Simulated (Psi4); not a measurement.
# BI3 (SMILES IB(I)I) at CCSD/def2-SVP (core potential)

We compute the energy of BI3. Input form: a Python script.

The calculation is run with Psi4 1.11.

1 further run of the same task is left out (set aside as unsound or not needed).

## (1) Starting point

BI3: 4 atoms, total charge 0, spin state singlet. SMILES: `IB(I)I`. The coordinates come from a PBE0-D4/def2-TZVP relaxation.

Bond lengths: I1–B2 2.110 Å, B2–I3 2.110 Å, B2–I4 2.110 Å. Angles: I1–B2–I3 120.0°, I1–B2–I4 120.0°, I3–B2–I4 120.0°.

## (2) The energy at CCSD/def2-SVP (core potential)

run.py

```python
import psi4

psi4.set_memory('1600 MB')
psi4.set_num_threads(1)
psi4.core.set_output_file('bi3.out', False)

molecule = psi4.geometry("""
0 1
I     -1.308500    -0.295200     1.615600
B      0.013900    -0.015100    -0.005100
I      1.876800    -1.006300    -0.030300
I     -0.526500     1.256300    -1.600500
symmetry c1
no_reorient
no_com
""")

psi4.set_options({
    'puream': True,
    'e_convergence': 1e-09,
    'd_convergence': 1e-08,
    'scf_type': 'pk',
    'num_frozen_docc': 13,
})

e_tot = psi4.energy("ccsd/def2-SVP", molecule=molecule)
print(f'ccsd/def2-SVP energy: {e_tot:.10f} Eh')
```

The run is started by

```bash
$ python run.py
```

bi3.out:

```text
=> Loading Basis Set <=

    Name: DEF2-SVP
    Role: ORBITAL
    Keyword: BASIS

    !!!  WARNING: ECP capability is in beta. Please check occupations closely.  !!!

         ---------------------------------------------------------
                                   SCF
                              RHF Reference
                        1 Threads,   1525 MiB Core
         ---------------------------------------------------------

  ==> Geometry <==

    Molecular point group: c1
    Full point group: C1

    Geometry (in Angstrom), charge = 0, multiplicity = 1:

       Center              X                  Y                   Z               Mass
    ------------   -----------------  -----------------  -----------------  -----------------
         I           -1.308500000000    -0.295200000000     1.615600000000   126.904471900000
         B            0.013900000000    -0.015100000000    -0.005100000000    11.009305360000
         I            1.876800000000    -1.006300000000    -0.030300000000   126.904471900000
         I           -0.526500000000     1.256300000000    -1.600500000000   126.904471900000

  Running in c1 symmetry.

  Rotational constants: A =      0.01988  B =      0.01988  C =      0.00994 [cm^-1]
  Rotational constants: A =    596.05561  B =    596.02122  C =    298.02856 [MHz]
  Nuclear repulsion =  365.474936253031046

  Charge       = 0
  Multiplicity = 1
  Electrons    = 80
  Nalpha       = 40
  Nbeta        = 40

  ==> Algorithm <==

  SCF Algorithm Type is PK.
  DIIS enabled.
  MOM disabled.
  Fractional occupation disabled.
  Guess Type is SAD.
  Energy threshold   = 1.00e-09
  Density threshold  = 1.00e-08
  Integral threshold = 1.00e-12

  ==> Primary Basis <==

  Basis Set: DEF2-SVP
    Blend: DEF2-SVP
    Number of shells: 36
    Number of basis functions: 92
    Number of Cartesian functions: 99
    Spherical Harmonics?: true
    Max angular momentum: 2

  Core potential: DEF2-SVP
    Number of shells: 12
    Number of ECP primitives: 87
    Number of ECP core electrons: 84
    Max angular momentum: 3

  ==> Integral Setup <==

  Using in-core PK algorithm.
   Calculation information:
      Number of atoms:                   4
      Number of AO shells:              36
      Number of primitives:             81
      Number of atomic orbitals:        99
      Number of basis functions:        92

      Integral cutoff                 1.00e-12
      Number of threads:                 1

  Performing in-core PK
  Using 18305562 doubles for integral storage.
  We computed 190305 shell quartets total.
  Whereas there are 222111 unique shell quartets.

  ==> DiskJK: Disk-Based J/K Matrices <==

    J tasked:                  Yes
    K tasked:                  Yes
    wK tasked:                  No
    Memory [MiB]:             1144
    Schwarz Cutoff:          1E-12

  Minimum eigenvalue in the overlap matrix is 8.7720216493E-03.
  Reciprocal condition number of the overlap matrix is 2.1604187986E-03.
    Using symmetric orthogonalization.

  ==> Pre-Iterations <==

  SCF Guess: Superposition of Atomic Densities via on-the-fly atomic UHF (no occupation information).

   -------------------------
    Irrep   Nso     Nmo
   -------------------------
     A         92      92
   -------------------------
    Total      92      92
   -------------------------

  ==> Iterations <==

                        Total Energy        Delta E     RMS |[F,P]|

   @RHF iter SAD:  -904.47021082884032   -9.04470e+02   0.00000e+00
   @RHF iter   1:  -914.46598074269036   -9.99577e+00   5.95632e-03 DIIS/ADIIS
   @RHF iter   2:  -914.64542498334117   -1.79444e-01   2.95372e-03 DIIS/ADIIS
   @RHF iter   3:  -914.68378419505450   -3.83592e-02   8.09849e-04 DIIS/ADIIS
   @RHF iter   4:  -914.68832264657624   -4.53845e-03   3.18453e-04 DIIS/ADIIS
   @RHF iter   5:  -914.68921911813618   -8.96472e-04   6.21278e-05 DIIS
   @RHF iter   6:  -914.68931190024216   -9.27821e-05   1.79222e-05 DIIS
   @RHF iter   7:  -914.68932010956178   -8.20932e-06   2.64462e-06 DIIS
   @RHF iter   8:  -914.68932024953517   -1.39973e-07   5.70138e-07 DIIS
   @RHF iter   9:  -914.68932025484173   -5.30656e-09   1.86558e-07 DIIS
   @RHF iter  10:  -914.68932025556796   -7.26232e-10   6.86837e-08 DIIS
   @RHF iter  11:  -914.68932025568029   -1.12323e-10   2.31940e-08 DIIS
   @RHF iter  12:  -914.68932025569745   -1.71667e-11   5.35531e-09 DIIS
  Energy and wave function converged.

  ==> Post-Iterations <==

    Orbital Energies [Eh]
    ---------------------

    Doubly Occupied:

       1A     -7.761726     2A     -7.752938     3A     -7.752935
       4A     -7.752929     5A     -5.607566     6A     -5.607563
       7A     -5.607555     8A     -5.599294     9A     -5.599291
      10A     -5.599286    11A     -5.597285    12A     -5.597279
      13A     -5.597276    14A     -2.303431    15A     -2.303356
      16A     -2.303353    17A     -2.299700    18A     -2.299682
      19A     -2.299679    20A     -2.297643    21A     -2.297640
      22A     -2.297552    23A     -2.289215    24A     -2.289195
      25A     -2.289193    26A     -2.289112    27A     -2.289109
      28A     -2.289097    29A     -0.974436    30A     -0.911402
      31A     -0.911398    32A     -0.619000    33A     -0.500596
      34A     -0.500593    35A     -0.446510    36A     -0.389788
      37A     -0.389783    38A     -0.382803    39A     -0.382802
      40A     -0.360558

    Virtual:

      41A      0.029810    42A      0.100360    43A      0.164138
      44A      0.164143    45A      0.269084    46A      0.370109
      47A      0.370121    48A      0.465009    49A      0.465014
      50A      0.469389    51A      0.474739    52A      0.531817
      53A      0.531821    54A      0.542606    55A      0.542608
      56A      0.545405    57A      0.549146    58A      0.559209
      59A      0.559217    60A      0.562716    61A      0.602035
      62A      0.602038    63A      0.609221    64A      0.636599
      65A      0.636607    66A      0.667981    67A      0.687146
      68A      0.687164    69A      0.773905    70A      0.824492
      71A      0.907050    72A      0.907069    73A      0.942033
      74A      1.104732    75A      1.104738    76A      1.345832
      77A      1.345838    78A      1.522174    79A      1.573793
      80A      1.573822    81A     19.147290    82A     19.155836
      83A     19.155856    84A     19.175082    85A     19.175086
      86A     19.263979    87A     19.463543    88A     19.538098
      89A     19.538122    90A     56.486711    91A     56.627724
      92A     56.627758

    Final Occupation by Irrep:
              A
    DOCC [    40 ]
    NA   [    40 ]
    NB   [    40 ]

  @RHF Final Energy:  -914.68932025569745

   => Energetics <=

    Nuclear Repulsion Energy =            365.4749362530310464
    One-Electron Energy =               -2315.0494161329925191
    Two-Electron Energy =                1034.8851596242641335
    Total Energy =                       -914.6893202556973392

Computation Completed

Properties will be evaluated at   0.000000,   0.000000,   0.000000 [a0]

Properties computed using the SCF density matrix

 Multipole Moments:

 ------------------------------------------------------------------------------------
     Multipole            Electronic (a.u.)      Nuclear  (a.u.)        Total (a.u.)
 ------------------------------------------------------------------------------------

 L = 1.  Multiply by 2.5417464519 to convert [e a0] to [Debye]
 Dipole X            :         -2.1059985            2.1060998            0.0001013
 Dipole Y            :          2.2780217           -2.2780648           -0.0000432
 Dipole Z            :          0.7662527           -0.7662839           -0.0000312
 Magnitude           :                                                    0.0001144

 ------------------------------------------------------------------------------------

	total time  =          2 seconds =       0.03 minutes
 MINTS: Wrapper to libmints.

   Calculation information:
      Number of threads:                 1
      Number of atoms:                   4
      Number of AO shells:              36
      Number of SO shells:              36
      Number of primitives:             81
      Number of atomic orbitals:        99
      Number of basis functions:        92

      Number of irreps:                  1
      Integral cutoff                 1.00e-12
      Number of functions per irrep: [  92 ]

 OEINTS: Overlap, kinetic, potential, dipole, and quadrupole integrals
         stored in file 35.

      Computing two-electron integrals...done
      Computed 7561983 non-zero two-electron integrals.
        Stored in file 33.

	Wfn Parameters:
	--------------------
	Wavefunction         = CCSD
	Number of irreps     = 1
	Number of MOs        = 92
	Number of active MOs = 79
	AO-Basis             = NONE
	Semicanonical        = false
	Reference            = RHF
	Print Level          = 1

	IRREP	# MOs	# FZDC	# DOCC	# SOCC	# VIRT	# FZVR
	-----	-----	------	------	------	------	------
	 A	   92	    13	    27	    0	    52	    0
	Transforming integrals...
	IWL integrals will be deleted.
	(OO|OO)...
	Presorting SO-basis two-electron integrals.
	Sorting File: SO Ints (nn|nn) nbuckets = 1
	Constructing frozen core operators
	Starting first half-transformation.
	Sorting half-transformed integrals.
	First half integral transformation complete.
	Starting second half-transformation.
	Two-electron integral transformation complete.
	(OO|OV)...
	Starting second half-transformation.
	Two-electron integral transformation complete.
	(OO|VV)...
	Starting second half-transformation.
	Two-electron integral transformation complete.
	(OV|OO)...
	Starting first half-transformation.
	Sorting half-transformed integrals.
	First half integral transformation complete.
	Starting second half-transformation.
	Two-electron integral transformation complete.
	(OV|OV)...
	Starting second half-transformation.
	Two-electron integral transformation complete.
	(OV|VV)...
	Starting second half-transformation.
	Two-electron integral transformation complete.
	(VV|OO)...
	Starting first half-transformation.
	Sorting half-transformed integrals.
	First half integral transformation complete.
	Starting second half-transformation.
	Two-electron integral transformation complete.
	(VV|OV)...
	Starting second half-transformation.
	Two-electron integral transformation complete.
	(VV|VV)...
	Starting second half-transformation.
	Two-electron integral transformation complete.
	Frozen core energy     =   -779.46927544504661

	Size of irrep 0 of <ab|cd> integrals:      7.312 (MW) /     58.493 (MB)
	Total:                                     7.312 (MW) /     58.493 (MB)

	Size of irrep 0 of <ia|bc> integrals:      3.796 (MW) /     30.371 (MB)
	Total:                                     3.796 (MW) /     30.371 (MB)

	Size of irrep 0 of tijab amplitudes:       1.971 (MW) /     15.770 (MB)
	Total:                                     1.971 (MW) /     15.770 (MB)

	Nuclear Rep. energy          =    365.47493625303105
	SCF energy                   =   -914.68932025569745
	One-electron energy          =   -918.97670600509707
	Two-electron energy          =    418.28172494141234
	Reference energy             =   -914.68932025570030

	total time  =          2 seconds =       0.03 minutes
            **************************
            *                        *
            *        CCENERGY        *
            *                        *
            **************************

    Nuclear Rep. energy (wfn)     =  365.474936253031046
    SCF energy          (wfn)     = -914.689320255697453
    Reference energy    (file100) = -914.689320255700295

    Input parameters:
    -----------------
    Wave function   =     CCSD
    Reference wfn   =     RHF
    Brueckner       =     No
    Memory (Mbytes) =     1600.0
    Maxiter         =     50
    R_Convergence   =     1.0e-07
    E_Convergence   =     1.0e-09
    Restart         =     Yes
    DIIS            =     Yes
    AO Basis        =     NONE
    ABCD            =     NEW
    Cache Level     =     2
    Cache Type      =     LOW
    Print Level     =     1
    Num. of threads =     1
    # Amps to Print =     10
    Print MP2 Amps? =     No
    Analyze T2 Amps =     No
    Print Pair Ener =     No
    Local CC        =     No
    SCS-MP2         =     False
    SCSN-MP2        =     False
    SCS-CCSD        =     False

MP2 correlation energy -0.4454335818913265
                Solving CC Amplitude Equations
                ------------------------------
  Iter             Energy              RMS        T1Diag      D1Diag    New D1Diag    D2Diag
  ----     ---------------------    ---------   ----------  ----------  ----------   --------
     0        -0.445433581891327    0.000e+00    0.000000    0.000000    0.000000    0.134379
     1        -0.450168866702763    8.279e-02    0.008388    0.050047    0.050047    0.137172
     2        -0.461259525901959    2.845e-02    0.008312    0.050473    0.050473    0.143732
     3        -0.463950874215069    1.410e-02    0.010187    0.064232    0.064232    0.146270
     4        -0.463839886636735    4.258e-03    0.010819    0.069272    0.069272    0.146563
     5        -0.463876205757348    1.800e-03    0.011180    0.072355    0.072355    0.146595
     6        -0.463860099748201    3.785e-04    0.011233    0.072810    0.072810    0.146516
     7        -0.463857288407182    8.844e-05    0.011238    0.072872    0.072872    0.146497
     8        -0.463857922868816    2.475e-05    0.011240    0.072887    0.072887    0.146493
     9        -0.463857728355532    6.204e-06    0.011240    0.072889    0.072889    0.146492
    10        -0.463857649375393    1.681e-06    0.011240    0.072889    0.072889    0.146492
    11        -0.463857682008578    5.247e-07    0.011240    0.072889    0.072889    0.146492
    12        -0.463857679789408    1.669e-07    0.011240    0.072889    0.072889    0.146492
    13        -0.463857688424209    5.890e-08    0.011240    0.072889    0.072889    0.146492
    14        -0.463857688488857    1.812e-08    0.011240    0.072889    0.072889    0.146492
    15        -0.463857688288520    5.617e-09    0.011240    0.072889    0.072889    0.146492

    Iterations converged.

    Largest TIA Amplitudes:
             21   0        -0.0685059371
             21   9         0.0184907496
             21  19        -0.0160524200
             23   3        -0.0123435194
             22   2        -0.0123429741
             20  27         0.0103091750
             19  26         0.0103088184
             18  32        -0.0102985632
             18  15        -0.0080312208
             20  34        -0.0075583591

    Largest TIjAb Amplitudes:
     21  21   0   0        -0.0447118739
     20  20   3   3        -0.0328084093
     19  19   2   2        -0.0328068048
     18  18   0   0        -0.0299400559
     18  18   1   1        -0.0293459529
     18  21   1   0         0.0288205608
     21  18   0   1         0.0288205608
     25  25   0   0        -0.0282921996
     24  24   0   0        -0.0282916267
     18  20   1   3        -0.0252986373

    SCF energy       (wfn)                    = -914.689320255697453
    Reference energy (file100)                = -914.689320255700295

    Opposite-spin MP2 correlation energy      =   -0.307092897977792
    Same-spin MP2 correlation energy          =   -0.138340683913535
    Singles MP2 correlation energy            =   -0.000000000000000
    MP2 correlation energy                    =   -0.445433581891327
      * MP2 total energy                      = -915.134753837591575

    Opposite-spin CCSD correlation energy     =   -0.335361815806806
    Same-spin CCSD correlation energy         =   -0.128495872481714
    Singles CCSD correlation energy           =    0.000000000000000
    CCSD correlation energy                   =   -0.463857688288520
      * CCSD total energy                     = -915.153177943988794
```

The script printed:

```text
ccsd/def2-SVP energy: -915.1531779440 Eh
```

Wall time 28 s (1 thread of AMD EPYC 9R45 (Zen 5), shared host); peak memory 0.65 GiB.

## (3) Results

At CCSD/def2-SVP (core potential), 13 core orbitals frozen:

| quantity | value |
| --- | --- |
| total energy | -915.15318 Eh |
| HOMO energy (Hartree–Fock orbitals) | -9.81 eV |
| LUMO energy (Hartree–Fock orbitals) | 0.81 eV |
| HOMO–LUMO gap (Hartree–Fock orbitals) | 10.62 eV |
| correlation energy (13 core orbitals frozen) | -463.9 mEh |
| T1 diagnostic | 0.011 |
